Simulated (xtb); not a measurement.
# C4H8B (SMILES [BH]C(C)C=C) at GFN2-xTB

We compute a geometry optimisation of C4H8B. 

The calculation is run with xtb 6.7.1.

1 further run of the same task is left out (set aside as unsound or not needed).

**1. The molecule**

C4H8B has 13 atoms, charge 0, and is taken as a doublet. As SMILES, `[BH]C(C)C=C`. All atoms were displaced at random from a relaxed shape. The run starts from this shape.

Bond lengths: B1–C2 1.519 Å, C2–C3 1.508 Å, C2–C4 1.589 Å, C4–C5 1.353 Å, B1–H6 1.113 Å, C2–H7 1.054 Å, C3–H8 1.165 Å, C3–H9 1.164 Å, C3–H10 1.111 Å, C4–H11 1.004 Å, C5–H12 1.171 Å, C5–H13 1.075 Å. Some angles: B1–C2–C3 111.6°, B1–C2–C4 116.3°, C3–C2–C4 103.5°, C2–C4–C5 120.2°, B1–C2–H7 107.7°, C3–C2–H7 106.2°, C4–C2–H7 110.9°, C2–B1–H6 127.9°, C2–C3–H8 106.1°, C2–C3–H9 114.4°.

**2. A structure relaxation at GFN2-xTB**

File input.inp:

```
$opt
   hessian=lindh
$end
```

File start.xyz:

```xyz
13

B     -0.20550000     1.28178000     1.45537000
C     -0.09138000     0.08360000     0.52850000
C     -1.43537000    -0.32531000    -0.01917000
C      0.79624000     0.28212000    -0.77397000
C      1.97864000    -0.36407000    -0.89802000
H     -0.86840000     1.40017000     2.34156000
H      0.25476000    -0.73177000     1.09975000
H     -2.13752000    -0.44728000     0.90270000
H     -1.99464000     0.51505000    -0.59967000
H     -1.47906000    -1.22706000    -0.66613000
H      0.46554000     1.07482000    -1.29300000
H      2.34770000    -1.08527000    -0.05234000
H      2.57587000    -0.18106000    -1.77343000
```

Run with:

```sh
xtb start.xyz --input input.inp -o normal --uhf 1 --gfn2 > start.out 2> xtb.err
```

The log of the run:

```text
* xtb version 6.7.1
[...]
          :  # basis functions                  28          :
[...]
          :  # electrons                        27          :
[...]
          :  Hamiltonian                  GFN2-xTB          :
[...]
          :  net charge                          0          :
          :  unpaired electrons                  1          :
[...]
   *** convergence criteria satisfied after 12 iterations ***
[...]
   *** GEOMETRY OPTIMIZATION CONVERGED AFTER 10 ITERATIONS ***
[...]
   *** convergence criteria satisfied after 3 iterations ***
[...]
         ::                     SUMMARY                     ::
         :::::::::::::::::::::::::::::::::::::::::::::::::::::
         :: total energy             -13.725210917732 Eh    ::
         :: gradient norm              0.000811075061 Eh/a0 ::
         :: HOMO-LUMO gap              1.039761837967 eV    ::
         ::.................................................::
         :: SCC energy               -13.953055824452 Eh    ::
         :: -> isotropic ES            0.014368819416 Eh    ::
         :: -> anisotropic ES          0.004601944573 Eh    ::
         :: -> anisotropic XC          0.009070480991 Eh    ::
         :: -> dispersion             -0.007073793351 Eh    ::
         :: repulsion energy           0.227844906720 Eh    ::
         :: add. restraining           0.000000000000 Eh    ::
         :: total charge               0.000000000000 e     ::
         :::::::::::::::::::::::::::::::::::::::::::::::::::::
[...]
        14        1.0000           -0.2826135              -7.6903 (HOMO)
        15                         -0.2444030              -6.6505 (LUMO)
[...]
     #   Z          covCN         q      C6AA      α(0)
     1   5 B        1.845     0.184    38.394    13.051
     2   6 C        3.777    -0.088    22.211     6.714
     3   6 C        3.753    -0.096    22.384     6.746
     4   6 C        2.889    -0.029    28.727     8.787
     5   6 C        2.836    -0.100    30.516     9.053
     6   1 H        0.941    -0.101     5.580     3.693
     7   1 H        0.923     0.054     2.265     2.354
     8   1 H        0.925     0.031     2.576     2.510
     9   1 H        0.925     0.030     2.581     2.512
    10   1 H        0.925     0.033     2.547     2.496
    11   1 H        0.925     0.027     2.630     2.536
    12   1 H        0.926     0.027     2.631     2.536
    13   1 H        0.926     0.028     2.620     2.531
[...]
     #   Z sym  total        # sym  WBO       # sym  WBO       # sym  WBO
 ---------------------------------------------------------------------------
     1   5 B    2.214 --     2 C    1.053     6 H    0.979
     2   6 C    3.972 --     1 B    1.053     4 C    1.009     3 C    0.964
                             7 H    0.910
     3   6 C    3.996 --     9 H    0.989     8 H    0.988    10 H    0.985
                             2 C    0.964
     4   6 C    3.990 --     5 C    1.968     2 C    1.009    11 H    0.967
     5   6 C    3.991 --     4 C    1.968    13 H    0.977    12 H    0.976
     6   1 H    0.989 --     1 B    0.979
     7   1 H    0.997 --     2 C    0.910
     8   1 H    0.999 --     3 C    0.988
     9   1 H    0.999 --     3 C    0.989
    10   1 H    0.999 --     3 C    0.985
    11   1 H    0.999 --     4 C    0.967
[...]
molecular dipole:
                 x           y           z       tot (Debye)
 q only:       -0.009       0.088       0.121
   full:       -0.171      -0.177       0.045       0.637
molecular quadrupole (traceless):
[...]
          | TOTAL ENERGY              -13.725210917732 Eh   |
          | GRADIENT NORM               0.000811075061 Eh/α |
          | HOMO-LUMO GAP               1.039761837967 eV   |
           -------------------------------------------------
[...]
```

Standard error:

```text
normal termination of xtb
```

It also wrote xtbopt.xyz:

```text
13
 energy: -13.725210917732 gnorm: 0.000811075061 xtb: 6.7.1
B           -0.10661186917902        1.26698285896036        1.52865823915110
C           -0.10628313861481        0.09554495377064        0.49999912517599
C           -1.51023682603725       -0.30536374208467       -0.00192178424940
C            0.80680608007811        0.28537939525871       -0.67896324538702
C            1.95053694341540       -0.34776097188370       -0.86232261294313
H           -0.90954765344724        1.46592587346666        2.34748204463795
H            0.28879427877860       -0.74982666573258        1.08798679387820
H           -2.17256629624190       -0.51236438830710        0.83547819045105
H           -1.94319706223152        0.49950012949483       -0.59268974948152
H           -1.44957849317260       -1.19497570691601       -0.62760676981276
H            0.46337518634942        1.00811017044175       -1.40908859121820
H            2.31904203315629       -1.07444559345428       -0.15579914595812
H            2.57634681714651       -0.16098631301459       -1.71906249424415
```

Wall time 0.079 s (1 thread of Intel Xeon at 2.60GHz (Ice Lake), shared host).

Step by step:

```tsv
step	energy from the first frame kept (eV)
0	0.0000
1	-0.7355
2	-0.8230
3	-0.8427
4	-0.8494
5	-0.8517
6	-0.8528
7	-0.8531
8	-0.8533
9	-0.8534
```

After the run. Bond lengths: B1–C2 1.559 Å, C2–C3 1.544 Å, C2–C4 1.503 Å, C4–C5 1.320 Å, B1–H6 1.164 Å, C2–H7 1.103 Å, C3–H8 1.088 Å, C3–H9 1.088 Å, C3–H10 1.089 Å, C4–H11 1.083 Å, C5–H12 1.078 Å, C5–H13 1.077 Å. Some angles: B1–C2–C3 114.2°, B1–C2–C4 115.0°, C3–C2–C4 109.3°, C2–C4–C5 125.1°, B1–C2–H7 103.0°, C3–C2–H7 107.5°, C4–C2–H7 107.3°, C2–B1–H6 126.4°, C2–C3–H8 110.7°, C2–C3–H9 110.3°.

**3. Summary of results**

Level: GFN2-xTB.

```
                      quantity          value
       total energy at the end   -13.72521 Eh
                 dipole moment         0.64 D
   HOMO energy (partly filled)       -7.69 eV
                   LUMO energy       -6.65 eV
             dispersion energy  -18.57 kJ/mol
mean polarisability (D4 model)     65.5 bohr³
```

What this shows: At the final geometry: Bond lengths: B1–C2 1.559 Å, C2–C3 1.544 Å, C2–C4 1.503 Å, C4–C5 1.320 Å, B1–H6 1.164 Å, C2–H7 1.103 Å, C3–H8 1.088 Å, C3–H9 1.088 Å, C3–H10 1.089 Å, C4–H11 1.083 Å, C5–H12 1.078 Å, C5–H13 1.077 Å. Some angles: B1–C2–C3 114.2°, B1–C2–C4 115.0°, C3–C2–C4 109.3°, C2–C4–C5 125.1°, B1–C2–H7 103.0°, C3–C2–H7 107.5°, C4–C2–H7 107.3°, C2–B1–H6 126.4°, C2–C3–H8 110.7°, C2–C3–H9 110.3°. The optimisation took 10 steps and changed the energy by -0.853 eV. Mulliken charges run from -0.10 on H6 to +0.18 on B1.
